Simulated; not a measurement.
# NaTlS2 (I-III-VI2 ordering on zincblende lattice): maximally localised Wannier functions, part 4 of 4

Aim: build maximally localised Wannier functions for NaTlS2 (I-III-VI2 ordering on zincblende lattice) from several sets of trial orbitals, and check spreads and centres, and how well the models interpolate the bands. The runs, in order: PBE, anion s p, 4×4×4; PBE, anion s p, 6×6×6; PBE, anion p, 4×4×4; PBE, cation s and anion p, disentangled, 4×4×4; r2SCAN, anion s p, 4×4×4; r2SCAN, anion p, 4×4×4; r2SCAN, cation s and anion p, disentangled, 4×4×4; HSE06, anion s p, 4×4×4; HSE06, anion p, 4×4×4 (level, trial orbitals, Wannier mesh).

Plane waves, PAW; no spin-orbit coupling unless a run is so named.

## Step 8: r2SCAN, cation s and anion p, disentangled, 4×4×4

input.yaml

```yaml
crystal:
  lattice:
    - [2.1096216225, 1.2179906117, 7.3698459721]
    - [-2.1096216225, 1.2179906117, 7.3698459721]
    - [0.0, -2.4359812233, 7.3698459721]
  atoms:
    - { symbol: Na, position: [1.0034003959, 0.0034003959, 0.0034003959] }
    - { symbol: Tl, position: [0.4899771025, 0.4899771025, 0.4899771025] }
    - { symbol: S, position: [0.3819097453, 0.3819097453, 0.3819097453] }
    - { symbol: S, position: [0.8747127563, 0.8747127563, 0.8747127563] }
kpoints:
  mp_grid: { grid: [6, 6, 6] }
  band_path:
    path:
      - [[0.0, 0.0, 0.0], [-0.5, -0.5, -0.5], [-0.5, -0.1848754026869, -0.8151245973131]]
      - [[-0.1848754026869, 0.1848754026869, -0.5], [-9.785207840454e-17, -2.717308548313e-17, -0.5], [0.0, 0.0, 0.0], [-1.499324843273e-16, 0.3424377013435, -0.3424377013435]]
      - [[-0.3424377013435, -5.434617096626e-17, -0.6575622986565], [-0.5, -5.434617096626e-17, -0.5], [0.0, 0.0, 0.0]]
    npoints: 10
hamiltonian:
  xc: r2scan
scf:
  occupations: { method: fermi_dirac, width: 0.02 }
  n_extra_bands: 8
output:
  forces: false
  stress: false
  eigenvalues: true
  wannier:
    kmesh: [4, 4, 4]
    projections:
      - { species: Tl, l: s, shell: 6 }
      - { species: Na, l: s, shell: 3 }
      - { species: S, l: p, shell: 3 }
    minimise: true
    write_hr: true
    conv_tol: 1.0e-08
    max_iter: 3000
    disentanglement: { window: [-6.74, 15.26], frozen_window: [-3.74, 4.06] }
```

The run is started by

```sh
$ dft run input.yaml --threads 4 --pin off --max-ram 3686MiB --backend cpu --events-out ev --progress --plain --runs-dir out
```

What it wrote:

```text
Warning: RAYON_NUM_THREADS=4 ignored (pool sized by the plan → 4); use --threads N
basis.fft_grid_basis auto: the FFT boxes are laid along the combinations [[1, 0, -1], [0, 1, -1], [0, 0, 1]] of the cell's own vectors, 4.219, 4.219 and 7.762 Å long. The dense box has 32×32×60 points. Along the cell's own vectors, as sized, it would have 60×60×60, 3.52 times as many. Of the 6 symmetry operations that the crystal satisfies within crystal.symmetry.tolerance (time reversal apart; of a slab, those that keep its plane) the dense box along the cell's own vectors carries 6, and the one as laid loses 4 of those. basis.fft_grid_basis: typed keeps the cell's own vectors: state it where this run's energies or levels are differenced outside the engine with another run's, or held beside a run that keeps those vectors.
scf.n_extra_bands = 8 over 17 filled bands (N_el = 34.0): the run solves 25 bands
Engine: dft, x86_64-unknown-linux-gnu
Pseudopotentials: kind: paw
Pseudopotential: Na, paw, valence charge 9, recommended cutoff 500 eV (meta_gga), Na.paw
Pseudopotential: Tl, paw, valence charge 13, recommended cutoff 500 eV (meta_gga), Tl.paw
Pseudopotential: S, paw, valence charge 6, recommended cutoff 500 eV (meta_gga), S.paw
Functional definition: r2SCAN
  parameter k0 = 0.174
  parameter k1 = 0.065
  parameter a1 = 4.9479
  exchange = r2scan_x(k0 = k0, k1 = k1, a1 = a1)
  correlation = r2scan_c
Crystal: 4 atoms, lattice volume = 113.621 Å³
Basis set: ecut = 500 eV, 2865 PW (Γ), FFT grids on a1−a3, a2−a3, a3, exchange–correlation on 128×128×240 points (64 copies of the dense FFT grid, shifted against one another)
Bands: 25, of which v1, the nominal top of the filled ones, is band 17 counted from 1 (16 counted from 0)
Symmetry: 6 space group operations
Space group: R3m (ITA 160), of the structure as read, at distance tolerance 4.8e-5 Å
k-points: 32 of 216 (time reversal used)
Non-local potential: Na, projectors of the file, l = 0: 3, l = 1: 2, l = 2: 1
Non-local potential: Tl, projectors of the file, l = 0: 2, l = 1: 2, l = 2: 2, l = 3: 1
Non-local potential: S, projectors of the file, l = 0: 2, l = 1: 2, l = 2: 2
PAW form: soft (Blöchl's): semilocal exchange-correlation on the pseudo side does not see the compensation charge
PAW frozen core: Na, regenerated for the run's functional (the file was generated under x = pbe(κ = 0.804, μ = 0.2195149727645171), c = pbe(β = 0.06672455060314922))
PAW frozen core: Tl, regenerated for the run's functional (the file was generated under x = pbe(κ = 0.804, μ = 0.2195149727645171), c = pbe(β = 0.06672455060314922))
PAW frozen core: S, regenerated for the run's functional (the file was generated under x = pbe(κ = 0.804, μ = 0.2195149727645171), c = pbe(β = 0.06672455060314922))
PAW one-centre angular grid: Na, 302 points (default); XC on 339 of its mesh's 2595 points in the sphere
PAW one-centre angular grid: Tl, 590 points (default); XC on 160 Gauss nodes
PAW one-centre angular grid: S, 302 points (default); XC on 160 Gauss nodes
Initial density: superposition of atomic densities (neutral atoms: chi_scale 0, normalization atom), corrected by the library's trained network
Initial wavefunctions: pseudopotential atomic-orbital guess
Functional: x = r2scan, c = r2scan; τ floored in thin density (d = 2e-4 eV/Å³)
SCF iter   1: F=—  HF=-14761.166893 eV  |F-HF|=—  |Δ(HF+E_count)|=         —  Δρ=7.86e-3  dr2=7.43e-2  dr2_τ=3.30e-2  ethr=1.77e-3  ⟨swp⟩=6.5  Hψ=4201  notcnv=0  defer=1
preconditioner: auto → Resta (q_TF=auto, 2.231 Å⁻¹)  ε∞=2.7  [insulator: Δε(μ)=0.152 eV  Ē_g=13.784 eV  σ=0.020 eV  W_gap=0.93  n_scr=28 (ndim 8)  ℏωp=17.8 eV  f_vac=0.116  D(μ)=0.05/eV (n_scr^D=0)  ε∞_Penn≈2.7]
SCF iter   2: F=—  HF=-14761.168037 eV  |F-HF|=—  |Δ(HF+E_count)|=   1.14e-3  Δρ=3.32e-3  dr2=1.07e-2  dr2_τ=1.01e-3  ethr=2.19e-4  ⟨swp⟩=3.0  Hψ=1794  notcnv=0  defer=66
SCF iter   3: F=—  HF=-14761.166211 eV  |F-HF|=—  |Δ(HF+E_count)|=   1.83e-3  Δρ=1.05e-3  dr2=1.84e-3  dr2_τ=1.23e-4  ethr=3.14e-5  ⟨swp⟩=3.0  Hψ=1435  notcnv=0  defer=66
SCF iter   4: F=—  HF=-14761.165965 eV  |F-HF|=—  |Δ(HF+E_count)|=   2.47e-4  Δρ=2.67e-4  dr2=1.28e-4  dr2_τ=8.12e-6  ethr=5.40e-6  ⟨swp⟩=2.8  Hψ=1193  notcnv=0  defer=66
SCF iter   5: F=—  HF=-14761.165983 eV  |F-HF|=—  |Δ(HF+E_count)|=   1.82e-5  Δρ=8.65e-5  dr2=1.02e-5  dr2_τ=3.37e-7  ethr=3.76e-7  ⟨swp⟩=2.4  Hψ=1021  notcnv=0  defer=66
SCF iter   6: F=—  HF=-14761.165992 eV  |F-HF|=—  |Δ(HF+E_count)|=   9.17e-6  Δρ=2.24e-5  dr2=1.54e-6  dr2_τ=7.92e-8  ethr=3.01e-8  ⟨swp⟩=2.6  Hψ=1090  notcnv=0  defer=66
SCF iter   7: F=-14761.165992 eV  HF=-14761.165992 eV  |F-HF|=3.48e-8  |Δ(HF+E_count)|=   1.60e-7  Δρ=6.35e-6  dr2=5.08e-8  dr2_τ=3.55e-9  ethr=2.94e-10  ⟨swp⟩=7.8  Hψ=3325  notcnv=0
SCF 1 converged in 7 iterations: F = -14761.165992 eV  dr2 = 5.08e-8
NSCF: frozen V_eff on 73 k-points
NSCF: frozen V_eff on 16 k-points
WARN: eigensolver did not converge in 3 slots of this pass, the one above among them; of largest residual over every band (k=13): 1 band(s) unlocked (lowest unlocked band 24, counted from 0; max residual 5.88e-6 eV among the unlocked bands, 5.88e-6 eV over every band); of lowest unlocked band (k=10): band 24
the Wannier pass solved 16 of the 64 points of its mesh, and has the states at the others by symmetry: states obtained by the crystal's operations at points that were solved too leave a residual of 2.21e-13 eV (read by the count's bands and the next), within 1.11e-5 eV
NSCF: frozen V_eff on 16 k-points
the Wannier pass solved 16 of the 64 points of its mesh, and has the states at the others by symmetry: states obtained by the crystal's operations at points that were solved too leave a residual of 4.20e-13 eV (read by the count's bands and the next), within 1.11e-5 eV
NSCF: frozen V_eff on 16 k-points
the Wannier pass solved 16 of the 64 points of its mesh, and has the states at the others by symmetry: states obtained by the crystal's operations at points that were solved too leave a residual of 3.06e-13 eV (read by the count's bands and the next), within 1.11e-5 eV
SCF converged after 7 iterations
Free energy (F): -14761.165992 eV
Harris-Foulkes:  -14761.165992 eV  (|F-HF|=3.48e-8)
Internal energy: -14761.165258 eV  (E = F + TS)
E sigma→0 (E₀):  -14761.165625 eV
Entropy (-TS):   -0.000734 eV (-0.184 meV/atom)
Fermi energy:    3.305713 eV
--- Per-component energies (eV) ---
  E_band       = -320.359690
  E_kinetic    = 671.147741
  E_local      = -2967.003873  (includes V_loc(G=0)·N_el)
  E_nonlocal   = 491.091656
  E_hartree    = 1103.929130
  E_xc         = -434.772432
  E_vxc        = -395.948562  (∫ρ·V_xc dr)
  E_paw        = -11685.596084  (= ΣΔE_a)
  E_vpaw       = -353.331351  (= ΣTr[D̂ρ^β])
  E_aug_tail   = 0.000020  (compensation charges beyond the density's cutoff)
  E_vtau       = 25.827986  (kinetic-family band-sum trace: ∫τ·v_τ [+ j·A + Jᵃ·Aᵃ] dr)
  E_ewald      = -1940.755377
  E_core_change = 0.793960  (= ΣΔE_core)
  E_smearing   = -0.000734  (= −TS)
  E_closure    = 0.000000  (closes the sum)
  Σ components = -14761.165992   (vs F -14761.165992, Δ=0.00e0)
--- Band table (eV; the first three rows and the last of 32) ---
  k-point 0: bands = ["-49.0672", "-19.4965", "-19.4881", "-19.4881", "-9.9593", "-9.3568", "-8.2934", "-8.2934", "-8.1141", "-8.1141", "-7.1711", "-1.9324", "1.7502", "1.7502", "2.2374", "3.2334", "3.2647", "3.2647", "8.0568", "8.9192", "8.9192", "10.2754", "10.6729", "12.6418", "12.6418"]
  k-point 1: bands = ["-49.0671", "-19.4963", "-19.4913", "-19.4888", "-9.9334", "-9.3321", "-8.2717", "-8.1766", "-8.1078", "-8.1077", "-7.1235", "-1.9867", "0.8400", "1.5349", "2.0991", "2.7350", "3.1894", "4.2778", "7.9304", "8.9598", "9.2955", "9.9933", "11.0067", "12.1194", "12.7942"]
  k-point 2: bands = ["-49.0670", "-19.4996", "-19.4942", "-19.4902", "-9.9014", "-9.2825", "-8.2408", "-8.1594", "-8.0811", "-7.7652", "-7.0563", "-2.4290", "0.3227", "1.1460", "1.6345", "2.0616", "3.0460", "5.0636", "7.5293", "9.3691", "9.8904", "10.1102", "10.9161", "11.6828", "12.6378"]
  k-point 31: bands = ["-49.0672", "-19.4965", "-19.4881", "-19.4881", "-9.9504", "-9.3462", "-8.2934", "-8.2934", "-8.1141", "-8.1141", "-7.2346", "-1.6798", "1.4845", "1.7579", "1.7579", "3.2404", "3.2404", "3.9017", "8.1101", "9.0557", "9.0557", "9.6995", "10.4892", "13.0294", "13.0294"]
Wannier search: line search 1 of at most 3000: gauge-dependent spread (as the search counts it) 0.4679442 Å², largest recent change 9.0e-1 Å² and fall left 1.4e-3 Å² against conv_tol 1.0e-8 Å², 0 stops escaped
WARN: <dir> 58 periodic images of 52 elements of H(R) lie 4.88e-4 to 1.95e-3 Å beyond their element's nearest image, near the 9.77e-4 Å window within which an element is shared among its images; whether they share it moves the interpolated H(k) by 3.0e-2 eV (Frobenius norm, root mean square over the Brillouin zone); at the model's own mesh points H(k) does not change
```

Run time: 8.6 s. Hardware: 4 threads of INTEL XEON PLATINUM 8581C at 2.10GHz (Emerald Rapids), shared host; peak memory 0.68 GiB.

The eigensolver's warning concerns residuals under 0.0001 eV, too small to move the results.

The windows are typed on the program's own energy scale, on which the last band filled by count tops at 3.26 eV (the bands overlap, so it is not filled everywhere).

The head of wannier.spreads.toml:

```toml
omega_i_ang2 = 17.428430758669435
omega_d_ang2 = 0.042646188731575996
omega_od_ang2 = 0.4189953706941998
omega_total_ang2 = 17.89007231809521
least_projectability = 0.35027905630040257
b_vectors_match_mmn = true
n_iter = 29
converged = true
rejected_fitted_steps = 0
dis_converged = true
dis_n_iter = 447
dis_n_moved = 0
dis_level_miss = 0.004033027440921839
```

The functions (centres in Å, on-site energies from the highest level of the last filled band):

```tsv
n	x	y	z	spread (Å²)	on-site (eV)	nearest atoms	distance (Å)
1	0.000	0.000	11.127	2.329	-1.434	Tl2	0.29
2	2.110	1.218	6.561	3.813	5.891	Na1	0.88
3	0.000	-0.001	8.711	2.231	-2.054	S3	0.27
4	0.000	0.006	8.548	1.765	-0.689	S3	0.10
5	0.000	-0.005	8.548	1.766	-0.689	S3	0.10
6	0.016	0.009	19.177	1.930	-1.444	S4	0.16
7	-0.032	0.034	19.227	2.029	-2.187	S4	0.12
8	0.014	-0.044	19.227	2.029	-2.187	S4	0.12
```

Along the path each interpolated band stays within 0.01, 0.02, 0.02, 0.01, 0.01, 0.01, 0.33, 0.60 eV of the nearest computed level, from the lowest band up; bands outside the frozen window needn't match, and between the mesh's points a coarse mesh lets the others stray too.

## Step 9: HSE06, anion s p, 4×4×4

input.yaml

```yaml
crystal:
  lattice:
    - [2.1096216225, 1.2179906117, 7.3698459721]
    - [-2.1096216225, 1.2179906117, 7.3698459721]
    - [0.0, -2.4359812233, 7.3698459721]
  atoms:
    - { symbol: Na, position: [1.0034003959, 0.0034003959, 0.0034003959] }
    - { symbol: Tl, position: [0.4899771025, 0.4899771025, 0.4899771025] }
    - { symbol: S, position: [0.3819097453, 0.3819097453, 0.3819097453] }
    - { symbol: S, position: [0.8747127563, 0.8747127563, 0.8747127563] }
kpoints:
  mp_grid: { grid: [4, 4, 4] }
  band_path:
    path:
      - [0.0, 0.0, 0.0]
      - [-0.5, -0.5, -0.5]
      - [-0.5, -0.1848754027, -0.8151245973]
      - [-0.1848754027, 0.1848754027, -0.5]
      - [0.0, 0.0, -0.5]
      - [0.0, 0.3424377013, -0.3424377013]
      - [-0.3424377013, 0.0, -0.6575622987]
      - [-0.5, 0.0, -0.5]
      - [-0.15, -0.15, -0.15]
    npoints: 1
hamiltonian:
  xc: hse06
scf:
  occupations: { method: fermi_dirac, width: 0.02 }
  n_extra_bands: 6
output:
  forces: false
  stress: false
  eigenvalues: true
  wannier:
    kmesh: [4, 4, 4]
    projections: [{ species: S, l: s, shell: 3 }, { species: S, l: p, shell: 3 }]
    minimise: true
    write_hr: true
    conv_tol: 1.0e-08
    max_iter: 3000
```

The run is started by

```sh
$ dft run input.yaml --threads 4 --pin off --max-ram 3686MiB --backend cpu --events-out ev --progress --plain --runs-dir out
```

What it wrote (excerpt; [...] marks lines left out):

```text
Warning: RAYON_NUM_THREADS=4 ignored (pool sized by the plan → 4); use --threads N
[...]
scf.n_extra_bands = 6 over 17 filled bands (N_el = 34.0): the run solves 23 bands
[...]
[... 4 set-up lines as earlier in the session ...]
[...]
Free energy (F): -14741.306910 eV
Frozen-core exchange: fock
[...]
E sigma→0 (E₀):  -14741.306910 eV
Entropy (-TS):   -0.000000 eV (-0.000 meV/atom)
Fermi energy:    3.143690 eV
[...]
--- Band table (eV; the first three rows and the last of 13) ---
[... band rows left out ...]
[...]
Wannier search: line search 1 of at most 3000: gauge-dependent spread (as the search counts it) 3.0444992 Å², largest recent change 5.6e-1 Å² and fall left 8.6e-2 Å² against conv_tol 1.0e-8 Å², 0 stops escaped
```

Run time: 75 s. Hardware: 4 threads of INTEL XEON PLATINUM 8581C at 2.10GHz (Emerald Rapids), shared host; peak memory 2 GiB.

wannier.win names the bands that the functions span: 5, 11-17 (counted from 1; 17 are filled).

The head of wannier.spreads.toml:

```toml
omega_i_ang2 = 15.88601609229977
omega_d_ang2 = 0.02716086086494621
omega_od_ang2 = 1.139129913205592
omega_total_ang2 = 17.05230686637031
least_projectability = 0.41770426570954755
b_vectors_match_mmn = true
n_iter = 33
converged = true
rejected_fitted_steps = 0
```

The functions (centres in Å, on-site energies from the top of the filled bands):

```tsv
n	x	y	z	spread (Å²)	on-site (eV)	nearest atoms	distance (Å)
1	0.000	0.000	10.053	2.505	-7.780	Tl2	0.78
2	-0.501	0.289	18.955	2.149	-5.804	S4	0.69
3	0.264	0.153	8.530	1.996	-2.689	S3	0.32
4	-0.264	0.153	8.530	1.996	-2.689	S3	0.32
5	0.000	-0.305	8.530	1.996	-2.689	S3	0.32
6	0.000	0.000	19.648	2.111	-5.322	S4	0.31
7	0.501	0.289	18.955	2.149	-5.804	S4	0.69
8	0.000	-0.579	18.955	2.149	-5.804	S4	0.69
```

## Step 10: HSE06, anion p, 4×4×4

input.yaml, as its differences from that of step 9:

```diff
@@ -35,3 +35,3 @@
     kmesh: [4, 4, 4]
-    projections: [{ species: S, l: s, shell: 3 }, { species: S, l: p, shell: 3 }]
+    projections: [{ species: S, l: p, shell: 3 }]
     minimise: true
```

The run is started by

```sh
$ dft run input.yaml --threads 4 --pin off --max-ram 3686MiB --backend cpu --events-out ev --progress --plain --runs-dir out
```

What it wrote (excerpt; [...] marks lines left out):

```text
Warning: RAYON_NUM_THREADS=4 ignored (pool sized by the plan → 4); use --threads N
[...]
scf.n_extra_bands = 6 over 17 filled bands (N_el = 34.0): the run solves 23 bands
[...]
[... 4 set-up lines as earlier in the session ...]
[...]
Free energy (F): -14741.306910 eV
Frozen-core exchange: fock
[...]
E sigma→0 (E₀):  -14741.306910 eV
Entropy (-TS):   -0.000000 eV (-0.000 meV/atom)
Fermi energy:    3.143690 eV
[...]
--- Band table (eV; the first three rows and the last of 13) ---
[... band rows left out ...]
[...]
Wannier search: line search 1 of at most 3000: gauge-dependent spread (as the search counts it) 0.3773443 Å², largest recent change 6.9e-2 Å² and fall left 3.9e-4 Å² against conv_tol 1.0e-8 Å², 0 stops escaped
```

It took 75 s on 4 threads of INTEL XEON PLATINUM 8581C at 2.10GHz (Emerald Rapids), shared host; peak memory 2 GiB.

wannier.win names the bands that the functions span: 12-17 (counted from 1; 17 are filled).

The head of wannier.spreads.toml:

```toml
omega_i_ang2 = 13.374975452855303
omega_d_ang2 = 0.012567351573672884
omega_od_ang2 = 0.29149360623004245
omega_total_ang2 = 13.679036410659018
least_projectability = 0.5993290315189541
b_vectors_match_mmn = true
n_iter = 23
converged = true
rejected_fitted_steps = 0
```

The functions (centres in Å, on-site energies from the top of the filled bands):

```tsv
n	x	y	z	spread (Å²)	on-site (eV)	nearest atoms	distance (Å)
1	0.000	0.000	9.075	2.828	-3.231	S3	0.63
2	0.000	0.014	8.511	1.778	-0.843	S3	0.07
3	0.000	-0.014	8.511	1.778	-0.843	S3	0.07
4	-0.272	0.157	19.165	2.431	-2.951	S4	0.36
5	0.272	0.157	19.165	2.431	-2.951	S4	0.36
6	0.000	-0.314	19.165	2.431	-2.951	S4	0.36
```

## Step 11: Comparison

```tsv
run	functions	total spread (Å²)	invariant part (Å²)	mean spread (Å²)	largest miss of a band (eV)	time
PBE, anion s p, 4×4×4	8	17.529	16.296	2.191	0.13	3.2 s
PBE, anion s p, 6×6×6	8	18.662	17.455	2.333	0.08	4.7 s
PBE, anion p, 4×4×4	6	14.305	13.922	2.384	0.14	3.1 s
PBE, cation s and anion p, disentangled, 4×4×4	8	17.684	17.219	2.211	0.59	4.9 s
r2SCAN, anion s p, 4×4×4	8	17.209	15.999	2.151	0.12	6.2 s
r2SCAN, anion p, 4×4×4	6	14.031	13.683	2.338	0.13	6.7 s
r2SCAN, cation s and anion p, disentangled, 4×4×4	8	17.890	17.428	2.236	0.60	8.6 s
HSE06, anion s p, 4×4×4	8	17.052	15.886	2.132	not checked	75 s
HSE06, anion p, 4×4×4	6	13.679	13.375	2.280	not checked	75 s
```

## Step 12: Outcome

The summary covers parts 1 to 4.

| quantity | value |
| --- | --- |
| total spread, PBE, anion s p, 4×4×4 | 17.53 Å² over 8 functions |
| total spread, PBE, anion s p, 6×6×6 | 18.66 Å² over 8 functions |
| total spread, PBE, anion p, 4×4×4 | 14.30 Å² over 6 functions |
| total spread, PBE, cation s and anion p, disentangled, 4×4×4 | 17.68 Å² over 8 functions |
| total spread, r2SCAN, anion s p, 4×4×4 | 17.21 Å² over 8 functions |
| total spread, r2SCAN, anion p, 4×4×4 | 14.03 Å² over 6 functions |
| total spread, r2SCAN, cation s and anion p, disentangled, 4×4×4 | 17.89 Å² over 8 functions |
| total spread, HSE06, anion s p, 4×4×4 | 17.05 Å² over 8 functions |
| total spread, HSE06, anion p, 4×4×4 | 13.68 Å² over 6 functions |
| centres of the first set | 0.30 to 0.72 Å from the nearest atom |

With PBE, anion s p, 4×4×4 the 8 functions move off the atoms, with a mean spread of 2.19 Å²; 93 % of the total is gauge invariant. The total spread goes from 17.53 Å² on 4×4×4 to 18.66 Å² on 6×6×6: finite differences in k understate it on coarse meshes, while the largest miss of a band goes from 0.13 to 0.08 eV. On one set and mesh the functional gives 17.53 (PBE), 17.21 (r2SCAN), 17.05 (HSE06) Å². The disentangled models miss some band by up to 0.6 eV, which may lie outside their frozen windows.
